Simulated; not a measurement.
# SiTe2F: a short molecular-dynamics run

A trajectory of SiTe2F, a defect cell with 4 atoms that was not relaxed first: 40 steps of 1 fs under a Langevin thermostat at 900 K.

All numbers below are computed with an electronic-structure code (DFT PBE, plane waves, PAW, scalar-relativistic, no spin polarisation).

## Step 1: The starting structure

The cell holds 4 atoms (FSiTe2): a = 4.621 Å, b = 4.586 Å, c = 7.156 Å, α = 90.53°, β = 89.81°, γ = 121.47°.

Coordinates:

```
CELL_PARAMETERS angstrom
4.62063 -0.04890 0.00744
-2.35266 3.93640 -0.02117
0.01166 -0.03159 7.15565
ATOMIC_POSITIONS crystal
Si 0.00248 0.04317 0.99881
Te 0.37833 0.67825 0.26114
Te 0.61950 0.31995 0.75566
F 0.08550 0.01040 0.58529
```

## Step 2: Dynamics

input.yaml reads:

```yaml
crystal:
  lattice:
    - [4.620631, -0.0489, 0.007438]
    - [-2.352664, 3.936399, -0.02117]
    - [0.011661, -0.031591, 7.155646]
  atoms:
    - { symbol: Si, position: [0.002485, 0.043165, 0.99881] }
    - { symbol: Te, position: [0.378327, 0.67825, 0.261139] }
    - { symbol: Te, position: [0.619498, 0.31995, 0.755659] }
    - { symbol: F, position: [0.085497, 0.010402, 0.58529] }
kpoints:
  mp_grid: { grid: [4, 4, 2] }
magnetization:
  spin_polarized: false
scf:
  occupations: { method: cold, width: 0.15 }
hamiltonian:
  pseudopotentials: { kind: paw }
  xc: pbe
basis:
  ecutwfc: 420
md:
  timestep: 1.0
  n_steps: 40
  ensemble: nvt_langevin
  temperature: 900.0
  initial_velocities: maxwell_boltzmann
  seed: 797593
```

Command:

```
> dft run input.yaml --threads 2 --pin off --max-ram 2560MiB --backend cpu --events-out ev --progress --plain --runs-dir out
```

Log, cut to the lines that bear on the results:

```text
Warning: md: disabling space-group detection — thermal motion breaks the input geometry's symmetry, so no spatial operation reduces the k-mesh or symmetrises the density; time reversal is kept, so that k and −k are solved as one point where they differ and the mesh holds both, and exact [...]
Warning: RAYON_NUM_THREADS=2 ignored (pool sized by the plan → 2); use --threads N
[...]
Pseudopotentials: kind: paw
Pseudopotential: Si, paw, valence charge 4, recommended cutoff 420 eV (normal), Si.paw
Pseudopotential: Te, paw, valence charge 16, recommended cutoff 420 eV (normal), Te.paw
Pseudopotential: F, paw, valence charge 7, recommended cutoff 420 eV (normal), F.paw
Functional definition: PBE
[...]
Crystal: 4 atoms, lattice volume = 129.325 Å³
Basis set: ecut = 420 eV, 2531 PW (Γ), exchange–correlation on 64×64×96 points (8 copies of the dense FFT grid, shifted against one another)
Bands: 26, of which v1, the nominal top of the filled ones, is band 22 counted from 1 (21 counted from 0)
Symmetry: 1 space group operations
k-points: 20 of 32 (time reversal used)
[...]
SCF iter   1: F=—  HF=-15400.644763 eV  |F-HF|=—  |Δ(HF+E_count)|=         —  Δρ=5.32e-3  dr2=3.28e-2  ethr=1.77e-3  ⟨swp⟩=6.5  Hψ=2395  notcnv=0
[...]
md step     0: t =     0.00 fs  T =   675.0 K  F+E_penalty+E_count = -15400.63888548 eV  E_kin = 0.349002 eV  (11 SCF iters)
[...]
md step    10: t =    10.00 fs  T =   413.4 K  F+E_penalty+E_count = -15400.65276987 eV  E_kin = 0.213736 eV  (8 SCF iters)
[...]
md step    20: t =    20.00 fs  T =   381.0 K  F+E_penalty+E_count = -15400.72032862 eV  E_kin = 0.196969 eV  (9 SCF iters)
[...]
md step    30: t =    30.00 fs  T =  1123.6 K  F+E_penalty+E_count = -15400.92528441 eV  E_kin = 0.580953 eV  (9 SCF iters)
[...]
md step    39: t =    39.00 fs  T =  1563.1 K  F+E_penalty+E_count = -15401.22587595 eV  E_kin = 0.808174 eV  (6 SCF iters)
[...]
md step    40: t =    40.00 fs  T =  1512.8 K  F+E_penalty+E_count = -15401.25683479 eV  E_kin = 0.782188 eV  (9 SCF iters)
SCF converged after 9 iterations
Stability not checked: this state was not tested for a lower state beside it, because cold or Methfessel-Paxton smearing, or corrected tetrahedra, fill the levels in a way that the test cannot read (fill_not_monotonic; see scf.lower_state_search)
Free energy (F): -15401.256835 eV
[...]
E sigma→0 (E₀):  -15401.256036 eV
Entropy (-TS):   -0.002396 eV (-0.599 meV/atom)
Fermi energy:    3.947874 eV
Step filling:    the computed levels leave a gap of 0.0110 eV = 0.1 smearing widths at the electron count; against every level under it full and every level over it empty, smearing changes F+E_penalty+E_count by -3.590 meV and its σ→0 estimate by -2.791 meV
[...]
--- Forces (eV/Å), atoms counted from 1 ---
  atom   1  Si    -0.63065923     0.11627874     0.68338153
  atom   2  Te     0.27769881    -0.21216497    -1.26113317
  atom   3  Te    -0.42294534    -0.25149286     0.03050098
  atom   4  F      0.77591722     0.34738781     0.54727028
[...]
--- MD trajectory: 40 steps, t = 0.0 → 40.0 fs ---
  final state: T = 1512.8 K   F+E_penalty+E_count = -15401.25683479 eV   E_kin = 0.782188 eV
```

It took 2.4 min on 2 threads of Arm Neoverse N1, shared host; peak memory 0.4 GiB.

## Step 3: What the atoms did

One step in 2; energies are changes from step 0; msd is the mean square displacement from the start, the centre of mass held:

```
time (fs)  T (K)  potential energy change (meV/atom)  msd F (Å²)  msd Si (Å²)  msd Te (Å²)
      0.0    675                                 0.0       0.000        0.000        0.000
      2.0    596                                 1.6       0.000        0.001        0.000
      4.0    551                                 1.8       0.000        0.002        0.000
      6.0    526                                 0.5       0.000        0.005        0.000
      8.0    439                                -1.3       0.001        0.007        0.000
     10.0    413                                -3.5       0.001        0.010        0.001
     12.0    362                                -5.9       0.003        0.013        0.001
     14.0    438                                -9.4       0.005        0.016        0.001
     16.0    304                               -12.8       0.007        0.019        0.001
     18.0    318                               -15.8       0.010        0.021        0.001
     20.0    381                               -20.4       0.013        0.024        0.002
     22.0    530                               -26.8       0.018        0.027        0.002
     24.0    583                               -34.9       0.024        0.031        0.002
     26.0    821                               -44.9       0.033        0.035        0.003
     28.0   1017                               -57.1       0.043        0.040        0.003
     30.0   1124                               -71.6       0.057        0.046        0.003
     32.0   1298                               -87.0       0.073        0.054        0.004
     34.0   1571                              -103.9       0.093        0.065        0.004
     36.0   1701                              -121.2       0.117        0.077        0.004
     38.0   1705                              -138.6       0.146        0.091        0.005
     40.0   1513                              -154.5       0.174        0.106        0.005
```

time (fs), T (K) and a bar:
```
      0.0        675 ########
      2.0        596 ######
      3.0        591 ######
      5.0        479 ####
      7.0        495 ####
      9.0        407 ##
     10.0        413 ##
     12.0        362 #
     14.0        438 ###
     16.0        304 
     17.0        351 #
     19.0        357 #
     21.0        450 ###
     23.0        569 ######
     24.0        583 ######
     26.0        821 ###########
     28.0       1017 ###############
     30.0       1124 ##################
     31.0       1194 ###################
     33.0       1417 ########################
     35.0       1609 ############################
     37.0       1693 ##############################
     38.0       1705 ##############################
     40.0       1513 ##########################
```

## Step 4: Frames from the trajectory

Extended XYZ, with forces in eV/Å:

```xyz
4
Lattice="4.621 -0.049 0.007 -2.353 3.936 -0.021 0.012 -0.032 7.156" Properties=species:S:1:pos:R:3:forces:R:3 pbc="T T T" time_fs=5.0 T=479 dE=0.0048
Si   -0.114    0.131    7.100   -0.411    0.384    0.321
Te    0.155    2.639    1.853    0.318   -0.283   -1.177
Te    2.129    1.213    5.417   -0.873   -0.482    0.205
F     0.385    0.019    4.187    0.967    0.382    0.651
4
Lattice="4.621 -0.049 0.007 -2.353 3.936 -0.021 0.012 -0.032 7.156" Properties=species:S:1:pos:R:3:forces:R:3 pbc="T T T" time_fs=10.0 T=413 dE=-0.0139
Si   -0.137    0.120    7.072   -0.452    0.342    0.311
Te    0.152    2.638    1.850    0.339   -0.271   -1.166
Te    2.141    1.222    5.428   -0.823   -0.457    0.205
F     0.415    0.037    4.179    0.935    0.386    0.650
4
Lattice="4.621 -0.049 0.007 -2.353 3.936 -0.021 0.012 -0.032 7.156" Properties=species:S:1:pos:R:3:forces:R:3 pbc="T T T" time_fs=15.0 T=366 dE=-0.0449
Si   -0.156    0.105    7.055   -0.476    0.304    0.333
Te    0.151    2.634    1.848    0.344   -0.261   -1.174
Te    2.155    1.228    5.432   -0.801   -0.447    0.171
F     0.460    0.050    4.174    0.933    0.404    0.669
4
Lattice="4.621 -0.049 0.007 -2.353 3.936 -0.021 0.012 -0.032 7.156" Properties=species:S:1:pos:R:3:forces:R:3 pbc="T T T" time_fs=20.0 T=381 dE=-0.0814
Si   -0.173    0.095    7.052   -0.497    0.277    0.370
Te    0.151    2.633    1.849    0.344   -0.255   -1.189
Te    2.168    1.233    5.436   -0.788   -0.443    0.128
F     0.507    0.051    4.175    0.942    0.421    0.691
4
Lattice="4.621 -0.049 0.007 -2.353 3.936 -0.021 0.012 -0.032 7.156" Properties=species:S:1:pos:R:3:forces:R:3 pbc="T T T" time_fs=25.0 T=720 dE=-0.1588
Si   -0.197    0.082    7.062   -0.525    0.251    0.435
Te    0.151    2.632    1.847    0.336   -0.250   -1.209
Te    2.179    1.239    5.446   -0.777   -0.452    0.057
F     0.566    0.054    4.194    0.966    0.451    0.718
4
Lattice="4.621 -0.049 0.007 -2.353 3.936 -0.021 0.012 -0.032 7.156" Properties=species:S:1:pos:R:3:forces:R:3 pbc="T T T" time_fs=30.0 T=1124 dE=-0.2864
Si   -0.236    0.072    7.085   -0.560    0.218    0.523
Te    0.150    2.635    1.844    0.323   -0.244   -1.235
Te    2.186    1.244    5.461   -0.746   -0.455   -0.020
F     0.639    0.067    4.230    0.983    0.481    0.733
4
Lattice="4.621 -0.049 0.007 -2.353 3.936 -0.021 0.012 -0.032 7.156" Properties=species:S:1:pos:R:3:forces:R:3 pbc="T T T" time_fs=35.0 T=1609 dE=-0.4501
Si   -0.285    0.061    7.110   -0.604    0.168    0.610
Te    0.156    2.635    1.843    0.306   -0.226   -1.254
Te    2.197    1.250    5.475   -0.640   -0.404   -0.043
F     0.723    0.091    4.283    0.937    0.462    0.686
4
Lattice="4.621 -0.049 0.007 -2.353 3.936 -0.021 0.012 -0.032 7.156" Properties=species:S:1:pos:R:3:forces:R:3 pbc="T T T" time_fs=40.0 T=1513 dE=-0.6179
Si   -0.341    0.063    7.131   -0.631    0.116    0.683
Te    0.162    2.638    1.840    0.278   -0.212   -1.261
Te    2.211    1.258    5.490   -0.423   -0.251    0.031
F     0.817    0.113    4.338    0.776    0.347    0.547
```

## Step 5: Outcome

```
                             quantity                            value
                               length                 40 steps of 1 fs
     temperature, first and last step                   675 and 1513 K
             temperature, second half  mean 1113 K, from 381 to 1705 K
        potential energy, second half      -78 meV/atom from the start
mean square displacement, second half   F 0.071, Si 0.054, Te 0.003 Å²
```

What this shows: Against a set 900 K the second half averages 1113 K, going from 381 to 1513 K over that half; the potential energy of that half lies 78 meV/atom under the start, so the atoms have moved to lower-lying arrangements, and the energy set free heats the cell. No atom gets farther than 0.42 Å from its start, with the drift of the whole removed, against a typical distance of 2.7 Å between sites at the start. 40 fs on 4 atoms is far too short and small for converged averages.
